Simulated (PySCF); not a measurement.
**Solver options tried on Br2⁻**

Do solver options change the result for Br2⁻, or only the number of cycles?

Program: PySCF 2.14.0. Level of theory: method and basis as typed in the scripts. These are calculated values, not measurements.

3 further runs of the same task are left out: 3 that didn't finish.

**1. Starting geometry**

Br2⁻: 2 atoms, charge -1, spin multiplicity 2.

Bond lengths: Br1–Br2 2.097 Å.

**2. The base run**

File input.py:

```python
from pyscf import gto, scf

mol = gto.M(
    atom='Br 0 0 0; Br 0 0 2.097',
    basis='sto-3g',
    charge=-1,
    spin=1,
    verbose=4,
)
mf = scf.ROHF(mol)
mf.kernel()
mf.analyze()
print('orbital energies (hartree):', mf.mo_energy[..., max(0, mol.nelec[1]-3):mol.nelec[0]+3].round(4))
```

The run is started by

```
$ python input.py
```

Its log is not repeated here.

It gives: E(SCF) = -5089.070564 Eh, 5 cycles.

The bond length is a typed value, not an optimised one. The dipole of an ion depends on the origin.

**3. Level shift 1 hartree**

Variant 1 changes level shift: none → 1 hartree.

Edit input.py of step 2 so:

```diff
@@ -10,2 +10,3 @@
 mf = scf.ROHF(mol)
+mf.level_shift = 1.0
 mf.kernel()
```

The run is started by

```
$ python input.py
```

What it wrote:

```text
PySCF version 2.14.0

[INPUT] verbose = 4
[INPUT] num. atoms = 2
[INPUT] num. electrons = 71
[INPUT] charge = -1
[INPUT] spin (= nelec alpha-beta = 2S) = 1
[INPUT] symmetry False subgroup None
[INPUT] Mole.unit = angstrom
[INPUT] Symbol           X                Y                Z      unit          X                Y                Z       unit  Magmom
[INPUT]  1 Br     0.000000000000   0.000000000000   0.000000000000 AA    0.000000000000   0.000000000000   0.000000000000 Bohr   0.0
[INPUT]  2 Br     0.000000000000   0.000000000000   2.097000000000 AA    0.000000000000   0.000000000000   3.962755683213 Bohr   0.0

nuclear repulsion = 309.128318253219
number of shells = 16
number of NR pGTOs = 108
number of NR cGTOs = 36
basis = sto-3g
ecp = {}

******** <class 'pyscf.scf.rohf.ROHF'> ********
method = ROHF
initial guess = minao
damping factor = 0
level_shift factor = 1.0
DIIS = <class 'pyscf.scf.diis.CDIIS'>
diis_start_cycle = 1
diis_space = 8
diis_damp = 0
SCF conv_tol = 1e-09
SCF conv_tol_grad = None
SCF max_cycles = 50
direct_scf = True
direct_scf_tol = 1e-13
num. doubly occ = 35  num. singly occ = 1
Set gradient conv threshold to 3.16228e-05
init E= -5082.01355439558
cycle= 1 E= -5089.06263750456  delta_E= -7.05  |g|= 0.129  |ddm|= 2.01
cycle= 2 E= -5089.0692816736  delta_E= -0.00664  |g|= 0.0326  |ddm|= 0.126
cycle= 3 E= -5089.07032910203  delta_E= -0.00105  |g|= 0.0133  |ddm|= 0.0576
cycle= 4 E= -5089.07053241214  delta_E= -0.000203  |g|= 0.00486  |ddm|= 0.0278
cycle= 5 E= -5089.07055946311  delta_E= -2.71e-05  |g|= 0.00176  |ddm|= 0.0102
cycle= 6 E= -5089.0705630272  delta_E= -3.56e-06  |g|= 0.00064  |ddm|= 0.0037
cycle= 7 E= -5089.07056349599  delta_E= -4.69e-07  |g|= 0.000232  |ddm|= 0.00134
cycle= 8 E= -5089.07056355757  delta_E= -6.16e-08  |g|= 8.4e-05  |ddm|= 0.000487
cycle= 9 E= -5089.07056356565  delta_E= -8.09e-09  |g|= 3.05e-05  |ddm|= 0.000176
cycle= 10 E= -5089.07056356671  delta_E= -1.06e-09  |g|= 1.11e-05  |ddm|= 6.4e-05
cycle= 11 E= -5089.07056356685  delta_E= -1.39e-10  |g|= 4.01e-06  |ddm|= 2.32e-05
Extra cycle  E= -5089.07056356687  delta_E= -2.18e-11  |g|= 5.6e-07  |ddm|= 1.14e-05
converged SCF energy = -5089.07056356687
**** SCF Summaries ****
Total Energy =                       -5089.070563566874625
Nuclear Repulsion Energy =             309.128318253218879
One-electron Energy =                -7768.635610332230499
Two-electron Energy =                 2370.436728512137051
Two-electron Coulomb Energy =         2552.355377656281689
DFT Exchange-Correlation Energy =     -181.918649144144638
**** MO energy ****
                Roothaan           | alpha              | beta
MO #1   energy= -484.052602874753  | -484.053638022939  | -484.051567726568  occ= 2
MO #2   energy= -484.052595546531  | -484.053630650282  | -484.051560442783  occ= 2
MO #3   energy= -62.7884699857579  | -62.7895259520909  | -62.7874140194252  occ= 2
MO #4   energy= -62.7870383032048  | -62.7880935445853  | -62.7859830618244  occ= 2
MO #5   energy= -57.3365690719113  | -57.3396219010755  | -57.3335162427473  occ= 2
MO #6   energy= -57.336534441882   | -57.3395875880822  | -57.3334812956818  occ= 2
MO #7   energy= -57.3350494651076  | -57.3354772239115  | -57.3346217063035  occ= 2
MO #8   energy= -57.3350494651074  | -57.3354772239114  | -57.3346217063035  occ= 2
MO #9   energy= -57.3350368946816  | -57.3354645401381  | -57.3346092492252  occ= 2
MO #10  energy= -57.3350368946815  | -57.335464540138   | -57.3346092492252  occ= 2
MO #11  energy= -8.7530987976073   | -8.75632002640926  | -8.74987756880978  occ= 2
MO #12  energy= -8.75238096643025  | -8.75558720390425  | -8.74917472895634  occ= 2
MO #13  energy= -6.50470548531249  | -6.51283833456634  | -6.49657263608965  occ= 2
MO #14  energy= -6.50295819505135  | -6.51114201376062  | -6.49477437634213  occ= 2
MO #15  energy= -6.49374492594821  | -6.49512643689557  | -6.49236341500082  occ= 2
MO #16  energy= -6.49374492594816  | -6.49512643689557  | -6.49236341500083  occ= 2
MO #17  energy= -6.49271536854234  | -6.49407174029088  | -6.49135899679367  occ= 2
MO #18  energy= -6.49271536854226  | -6.49407174029089  | -6.49135899679367  occ= 2
MO #19  energy= -1.85768551002084  | -1.86091305080731  | -1.85445796921044  occ= 2
MO #20  energy= -1.85652117273556  | -1.85999011983219  | -1.8530522256389   occ= 2
MO #21  energy= -1.85292799344017  | -1.85520923462111  | -1.85064675225918  occ= 2
MO #22  energy= -1.85292799344011  | -1.8552092346211   | -1.85064675225916  occ= 2
MO #23  energy= -1.85292047869498  | -1.85520523339524  | -1.8506357239946   occ= 2
MO #24  energy= -1.8529204786949   | -1.85520523339523  | -1.85063572399458  occ= 2
MO #25  energy= -1.84425947344657  | -1.84494607948814  | -1.84357286740496  occ= 2
MO #26  energy= -1.84425947344652  | -1.84494607948815  | -1.84357286740497  occ= 2
MO #27  energy= -1.84425578290447  | -1.84494144050518  | -1.84357012530377  occ= 2
MO #28  energy= -1.84425578290447  | -1.84494144050519  | -1.84357012530378  occ= 2
MO #29  energy= -0.652125340857587 | -0.676285107047859 | -0.627965574667264 occ= 2
MO #30  energy= -0.443210060445162 | -0.469679255877454 | -0.41674113649942  occ= 2
MO #31  energy= -0.130246597381475 | -0.181210493987191 | -0.0792827007757967 occ= 2
MO #32  energy= -0.0885524593467217 | -0.098562171662281 | -0.0785427470310482 occ= 2
MO #33  energy= -0.0885524593466719 | -0.0985621716622793 | -0.0785427470310468 occ= 2
MO #34  energy= 0.0441579498429022 | 0.0319879786145496 | 0.0563279210712946 occ= 2
MO #35  energy= 0.0441579498429385 | 0.0319879786145471 | 0.0563279210712923 occ= 2
MO #36  energy= 0.436955498024586  | 0.232531520971009  | 0.641379746576308  occ= 1
 ** Mulliken pop on meta-lowdin orthogonal AOs  **
 ** Mulliken pop  **
pop of  0 Br 1s           2.00000
pop of  0 Br 2s           1.99999
pop of  0 Br 3s           1.99942
pop of  0 Br 4s           1.96556
pop of  0 Br 2px          2.00000
pop of  0 Br 2py          2.00000
pop of  0 Br 2pz          2.00000
pop of  0 Br 3px          2.00000
pop of  0 Br 3py          2.00000
pop of  0 Br 3pz          1.99958
pop of  0 Br 4px          2.00000
pop of  0 Br 4py          2.00000
pop of  0 Br 4pz          1.53592
pop of  0 Br 3dxy         2.00000
pop of  0 Br 3dyz         2.00000
pop of  0 Br 3dz^2        1.99952
pop of  0 Br 3dxz         2.00000
pop of  0 Br 3dx2-y2      2.00000
pop of  1 Br 1s           2.00000
pop of  1 Br 2s           1.99999
pop of  1 Br 3s           1.99942
pop of  1 Br 4s           1.96556
pop of  1 Br 2px          2.00000
pop of  1 Br 2py          2.00000
pop of  1 Br 2pz          2.00000
pop of  1 Br 3px          2.00000
pop of  1 Br 3py          2.00000
pop of  1 Br 3pz          1.99958
pop of  1 Br 4px          2.00000
pop of  1 Br 4py          2.00000
pop of  1 Br 4pz          1.53592
pop of  1 Br 3dxy         2.00000
pop of  1 Br 3dyz         2.00000
pop of  1 Br 3dz^2        1.99952
pop of  1 Br 3dxz         2.00000
pop of  1 Br 3dx2-y2      2.00000
 ** Mulliken atomic charges  **
charge of    0Br =     -0.50000
charge of    1Br =     -0.50000

WARN: System has nonzero charge -1; the dipole moment is origin-dependent.
Location of origin: [0. 0. 0.]

Dipole moment(X, Y, Z, Debye):  0.00000,  0.00000, -5.03616
orbital energies (hartree): [-0.0886  0.0442  0.0442  0.437 ]
```

Wall time 1.2 s (1 thread, shared host).

This run: E(SCF) = -5089.070564 Eh (no change), 11 cycles.

**4. Convergence threshold 1e-05 hartree**

Variant 2 changes convergence threshold: default → 1e-05 hartree.

Edit input.py of step 2 so:

```diff
@@ -10,2 +10,3 @@
 mf = scf.ROHF(mol)
+mf.conv_tol = 1e-05
 mf.kernel()
```

The run is started by

```
$ python input.py
```

What it wrote:

```text
[... 24 set-up lines left out, the same as in an earlier log ...]
level_shift factor = 0
[... 4 set-up lines left out, the same as in an earlier log ...]
SCF conv_tol = 1e-05
[... 5 set-up lines left out, the same as in an earlier log ...]
Set gradient conv threshold to 0.00316228
init E= -5082.01355439558
cycle= 1 E= -5089.06969506112  delta_E= -7.06  |g|= 0.0759  |ddm|= 2.01
cycle= 2 E= -5089.07056199784  delta_E= -0.000867  |g|= 0.00284  |ddm|= 0.0283
cycle= 3 E= -5089.07056356396  delta_E= -1.57e-06  |g|= 7.71e-05  |ddm|= 0.00141
Extra cycle  E= -5089.07056356684  delta_E= -2.88e-09  |g|= 8.62e-06  |ddm|= 7.23e-05
converged SCF energy = -5089.07056356684
**** SCF Summaries ****
Total Energy =                       -5089.070563566838246
Nuclear Repulsion Energy =             309.128318253218879
One-electron Energy =                -7768.635627324940288
Two-electron Energy =                 2370.436745504883675
Two-electron Coulomb Energy =         2552.355395269119981
DFT Exchange-Correlation Energy =     -181.918649764236307
**** MO energy ****
                Roothaan           | alpha              | beta
MO #1   energy= -484.052600098866  | -484.053635249407  | -484.051564948325  occ= 2
MO #2   energy= -484.052592770644  | -484.053627876749  | -484.051557664541  occ= 2
MO #3   energy= -62.7884672540775  | -62.78952316956    | -62.7874113385952  occ= 2
MO #4   energy= -62.7870355714845  | -62.7880907616284  | -62.785980381341   occ= 2
MO #5   energy= -57.3365663963946  | -57.3396191486668  | -57.3335136441202  occ= 2
MO #6   energy= -57.3365317663928  | -57.3395848357428  | -57.3334786970427  occ= 2
MO #7   energy= -57.3350466669291  | -57.3354744122959  | -57.3346189215621  occ= 2
MO #8   energy= -57.3350466669289  | -57.3354744122959  | -57.3346189215621  occ= 2
MO #9   energy= -57.3350340964424  | -57.3354617285262  | -57.3346064643585  occ= 2
MO #10  energy= -57.3350340964423  | -57.3354617285263  | -57.3346064643585  occ= 2
MO #11  energy= -8.75309679327134  | -8.7563179327807   | -8.74987565329454  occ= 2
MO #12  energy= -8.75237895793908  | -8.75558511139795  | -8.74917280448033  occ= 2
MO #13  energy= -6.50470346895966  | -6.51283640723113  | -6.49657053886846  occ= 2
MO #14  energy= -6.50295616661118  | -6.51114008726881  | -6.49477224595353  occ= 2
MO #15  energy= -6.49374291656838  | -6.4951242589693   | -6.49236157416739  occ= 2
MO #16  energy= -6.49374291656835  | -6.4951242589693   | -6.49236157416739  occ= 2
MO #17  energy= -6.49271336064375  | -6.49406956021955  | -6.49135716106772  occ= 2
MO #18  energy= -6.49271336064366  | -6.49406956021956  | -6.49135716106772  occ= 2
MO #19  energy= -1.85768428516991  | -1.86091098117777  | -1.85445739549594  occ= 2
MO #20  energy= -1.85652012764223  | -1.85998799218934  | -1.85305226309512  occ= 2
MO #21  energy= -1.8529258984171   | -1.85520716657354  | -1.85064463026062  occ= 2
MO #22  energy= -1.85292589841705  | -1.85520716657355  | -1.85064463026063  occ= 2
MO #23  energy= -1.85291838914154  | -1.85520317144668  | -1.85063360683636  occ= 2
MO #24  energy= -1.85291838914151  | -1.85520317144669  | -1.85063360683637  occ= 2
MO #25  energy= -1.84425730594747  | -1.84494375844952  | -1.84357085344537  occ= 2
MO #26  energy= -1.84425730594739  | -1.84494375844952  | -1.84357085344537  occ= 2
MO #27  energy= -1.84425361551565  | -1.84493911946656  | -1.84356811156472  occ= 2
MO #28  energy= -1.84425361551564  | -1.84493911946656  | -1.84356811156472  occ= 2
MO #29  energy= -0.652124010033072 | -0.676283523139139 | -0.627964496926978 occ= 2
MO #30  energy= -0.443210247877537 | -0.469679274272587 | -0.416740868010688 occ= 2
MO #31  energy= -0.130245354990568 | -0.181210514443175 | -0.0792801955379059 occ= 2
MO #32  energy= -0.0885516530856096 | -0.098561249487077 | -0.0785420566840581 occ= 2
MO #33  energy= -0.0885516530855649 | -0.0985612494870713 | -0.0785420566840523 occ= 2
MO #34  energy= 0.0441585019212751 | 0.0319886998040856 | 0.0563283040385611 occ= 2
MO #35  energy= 0.0441585019213213 | 0.031988699804089  | 0.0563283040385641 occ= 2
MO #36  energy= 0.436956438104517  | 0.232532590754345  | 0.641379746027237  occ= 1
 ** Mulliken pop on meta-lowdin orthogonal AOs  **
 ** Mulliken pop  **
pop of  0 Br 1s           2.00000
pop of  0 Br 2s           1.99999
pop of  0 Br 3s           1.99942
pop of  0 Br 4s           1.96556
pop of  0 Br 2px          2.00000
pop of  0 Br 2py          2.00000
pop of  0 Br 2pz          2.00000
pop of  0 Br 3px          2.00000
pop of  0 Br 3py          2.00000
pop of  0 Br 3pz          1.99958
pop of  0 Br 4px          2.00000
pop of  0 Br 4py          2.00000
pop of  0 Br 4pz          1.53592
pop of  0 Br 3dxy         2.00000
pop of  0 Br 3dyz         2.00000
pop of  0 Br 3dz^2        1.99952
pop of  0 Br 3dxz         2.00000
pop of  0 Br 3dx2-y2      2.00000
pop of  1 Br 1s           2.00000
pop of  1 Br 2s           1.99999
pop of  1 Br 3s           1.99942
pop of  1 Br 4s           1.96556
pop of  1 Br 2px          2.00000
pop of  1 Br 2py          2.00000
pop of  1 Br 2pz          2.00000
pop of  1 Br 3px          2.00000
pop of  1 Br 3py          2.00000
pop of  1 Br 3pz          1.99958
pop of  1 Br 4px          2.00000
pop of  1 Br 4py          2.00000
pop of  1 Br 4pz          1.53592
pop of  1 Br 3dxy         2.00000
pop of  1 Br 3dyz         2.00000
pop of  1 Br 3dz^2        1.99952
pop of  1 Br 3dxz         2.00000
pop of  1 Br 3dx2-y2      2.00000
 ** Mulliken atomic charges  **
charge of    0Br =     -0.50000
charge of    1Br =     -0.50000

WARN: System has nonzero charge -1; the dipole moment is origin-dependent.
Location of origin: [0. 0. 0.]

Dipole moment(X, Y, Z, Debye):  0.00000, -0.00000, -5.03616
orbital energies (hartree): [-0.0886  0.0442  0.0442  0.437 ]
```

It took 1.1 s on 1 thread, shared host.

Result: E(SCF) = -5089.070564 Eh (no change), 3 cycles.

**5. Second-order solver on**

Variant 3 changes second-order solver: off → on.

Edit input.py of step 2 so:

```diff
@@ -10,2 +10,3 @@
 mf = scf.ROHF(mol)
+mf = mf.newton()
 mf.kernel()
```

The run is started by

```
$ python input.py
```

What it wrote:

```text
[... 20 set-up lines left out, the same as in an earlier log ...]
******** <class 'pyscf.soscf.newton_ah.SecondOrderROHF'> ********
method = SecondOrderROHF
[... 13 set-up lines left out, the same as in an earlier log ...]
******** <class 'pyscf.scf.rohf.ROHF'> Newton solver flags ********
SCF tol = 1e-09
conv_tol_grad = None
max. SCF cycles = 50
[... 2 set-up lines left out, the same as in an earlier log ...]
max_cycle_inner = 12
max_stepsize = 0.05
ah_start_tol = 1e+09
ah_level_shift = 0
ah_conv_tol = 1e-12
ah_lindep = 1e-14
ah_start_cycle = 1
ah_max_cycle = 40
ah_grad_trust_region = 2.5
kf_interval = 4
kf_trust_region = 5
canonicalization = True
Set conv_tol_grad to 3.16228e-05
Initial guess E= -5089.06969506112  |g|= 0.0758546
macro= 0  E= -5089.07056356687  delta_E= -0.000868506  |g|= 0.000109823  2 KF 6 JK
macro= 1  E= -5089.07056356687  delta_E= 9.09495e-13  |g|= 1.23637e-05  1 KF 2 JK
Canonicalize SCF orbitals
macro X = 2  E=-5089.07056356687  |g|= 1.23637e-05  total 4 KF 11 JK
converged SCF energy = -5089.07056356687
**** SCF Summaries ****
Total Energy =                       -5089.070563566867349
Nuclear Repulsion Energy =             309.128318253218879
One-electron Energy =                -7768.635626011393470
Two-electron Energy =                 2370.436744191307298
Two-electron Coulomb Energy =         2552.355393442991044
DFT Exchange-Correlation Energy =     -181.918649251683746
**** MO energy ****
                Roothaan           | alpha              | beta
MO #1   energy= -484.052602302189  | -484.053637443659  | -484.051567160719  occ= 2
MO #2   energy= -484.052594973975  | -484.053630071009  | -484.05155987694   occ= 2
MO #3   energy= -62.7884694418144  | -62.7895253993016  | -62.7874134843273  occ= 2
MO #4   energy= -62.7870377593622  | -62.7880929918759  | -62.7859825268483  occ= 2
MO #5   energy= -57.3365685277071  | -57.3396213568052  | -57.333515698609   occ= 2
MO #6   energy= -57.3365338976497  | -57.3395870437699  | -57.3334807515292  occ= 2
MO #7   energy= -57.3350489101017  | -57.3354766663049  | -57.3346211538982  occ= 2
MO #8   energy= -57.3350489101015  | -57.3354766663049  | -57.3346211538982  occ= 2
MO #9   energy= -57.3350363396728  | -57.3354639825298  | -57.3346086968157  occ= 2
MO #10  energy= -57.3350363396727  | -57.3354639825298  | -57.3346086968157  occ= 2
MO #11  energy= -8.75309827904896  | -8.75631949224757  | -8.74987706585026  occ= 2
MO #12  energy= -8.75238044758681  | -8.75558667038125  | -8.74917422479236  occ= 2
MO #13  energy= -6.50470500974418  | -6.51283786654503  | -6.49657215294336  occ= 2
MO #14  energy= -6.50295771696133  | -6.51114154214914  | -6.49477389177354  occ= 2
MO #15  energy= -6.49374438665553  | -6.49512588880315  | -6.4923628845079   occ= 2
MO #16  energy= -6.49374438665552  | -6.49512588880315  | -6.49236288450789  occ= 2
MO #17  energy= -6.49271482805593  | -6.49407119156511  | -6.49135846454675  occ= 2
MO #18  energy= -6.49271482805593  | -6.4940711915651   | -6.49135846454675  occ= 2
MO #19  energy= -1.85768501334061  | -1.86091255803965  | -1.85445746864162  occ= 2
MO #20  energy= -1.85652067637163  | -1.85998962825455  | -1.85305172448871  occ= 2
MO #21  energy= -1.85292748628722  | -1.85520872734096  | -1.85064624523348  occ= 2
MO #22  energy= -1.85292748628722  | -1.85520872734096  | -1.85064624523348  occ= 2
MO #23  energy= -1.85291997164508  | -1.85520472643084  | -1.85063521685929  occ= 2
MO #24  energy= -1.85291997164505  | -1.85520472643083  | -1.85063521685928  occ= 2
MO #25  energy= -1.84425892353205  | -1.84494552469566  | -1.84357232236842  occ= 2
MO #26  energy= -1.84425892353202  | -1.84494552469564  | -1.8435723223684   occ= 2
MO #27  energy= -1.84425523297058  | -1.84494088571269  | -1.84356958022845  occ= 2
MO #28  energy= -1.84425523297057  | -1.84494088571268  | -1.84356958022844  occ= 2
MO #29  energy= -0.652124677547406 | -0.676284188765769 | -0.627965166329026 occ= 2
MO #30  energy= -0.443210320181847 | -0.469679505174424 | -0.416741135189287 occ= 2
MO #31  energy= -0.130246030789212 | -0.181210632125888 | -0.079281429452558 occ= 2
MO #32  energy= -0.0885520379945754 | -0.0985616499749773 | -0.078542426014173 occ= 2
MO #33  energy= -0.0885520379945698 | -0.0985616499749723 | -0.0785424260141674 occ= 2
MO #34  energy= 0.0441581903283058 | 0.0319883630910726 | 0.0563280175655378 occ= 2
MO #35  energy= 0.0441581903283122 | 0.0319883630910786 | 0.0563280175655448 occ= 2
MO #36  energy= 0.436955986341777  | 0.23253222610916   | 0.641379746574393  occ= 1
 ** Mulliken pop on meta-lowdin orthogonal AOs  **
 ** Mulliken pop  **
pop of  0 Br 1s           2.00000
pop of  0 Br 2s           1.99999
pop of  0 Br 3s           1.99942
pop of  0 Br 4s           1.96556
pop of  0 Br 2px          2.00000
pop of  0 Br 2py          2.00000
pop of  0 Br 2pz          2.00000
pop of  0 Br 3px          2.00000
pop of  0 Br 3py          2.00000
pop of  0 Br 3pz          1.99958
pop of  0 Br 4px          2.00000
pop of  0 Br 4py          2.00000
pop of  0 Br 4pz          1.53592
pop of  0 Br 3dxy         2.00000
pop of  0 Br 3dyz         2.00000
pop of  0 Br 3dz^2        1.99952
pop of  0 Br 3dxz         2.00000
pop of  0 Br 3dx2-y2      2.00000
pop of  1 Br 1s           2.00000
pop of  1 Br 2s           1.99999
pop of  1 Br 3s           1.99942
pop of  1 Br 4s           1.96556
pop of  1 Br 2px          2.00000
pop of  1 Br 2py          2.00000
pop of  1 Br 2pz          2.00000
pop of  1 Br 3px          2.00000
pop of  1 Br 3py          2.00000
pop of  1 Br 3pz          1.99958
pop of  1 Br 4px          2.00000
pop of  1 Br 4py          2.00000
pop of  1 Br 4pz          1.53592
pop of  1 Br 3dxy         2.00000
pop of  1 Br 3dyz         2.00000
pop of  1 Br 3dz^2        1.99952
pop of  1 Br 3dxz         2.00000
pop of  1 Br 3dx2-y2      2.00000
 ** Mulliken atomic charges  **
charge of    0Br =     -0.50000
charge of    1Br =     -0.50000

WARN: System has nonzero charge -1; the dipole moment is origin-dependent.
Location of origin: [0. 0. 0.]

Dipole moment(X, Y, Z, Debye):  0.00000, -0.00000, -5.03616
orbital energies (hartree): [-0.0886  0.0442  0.0442  0.437 ]
```

Run time: 1.2 s. Hardware: 1 thread, shared host.

Outcome: E(SCF) = -5089.070564 Eh (no change), 2 macro-iterations.

(Part 1 of 2 ends here.)
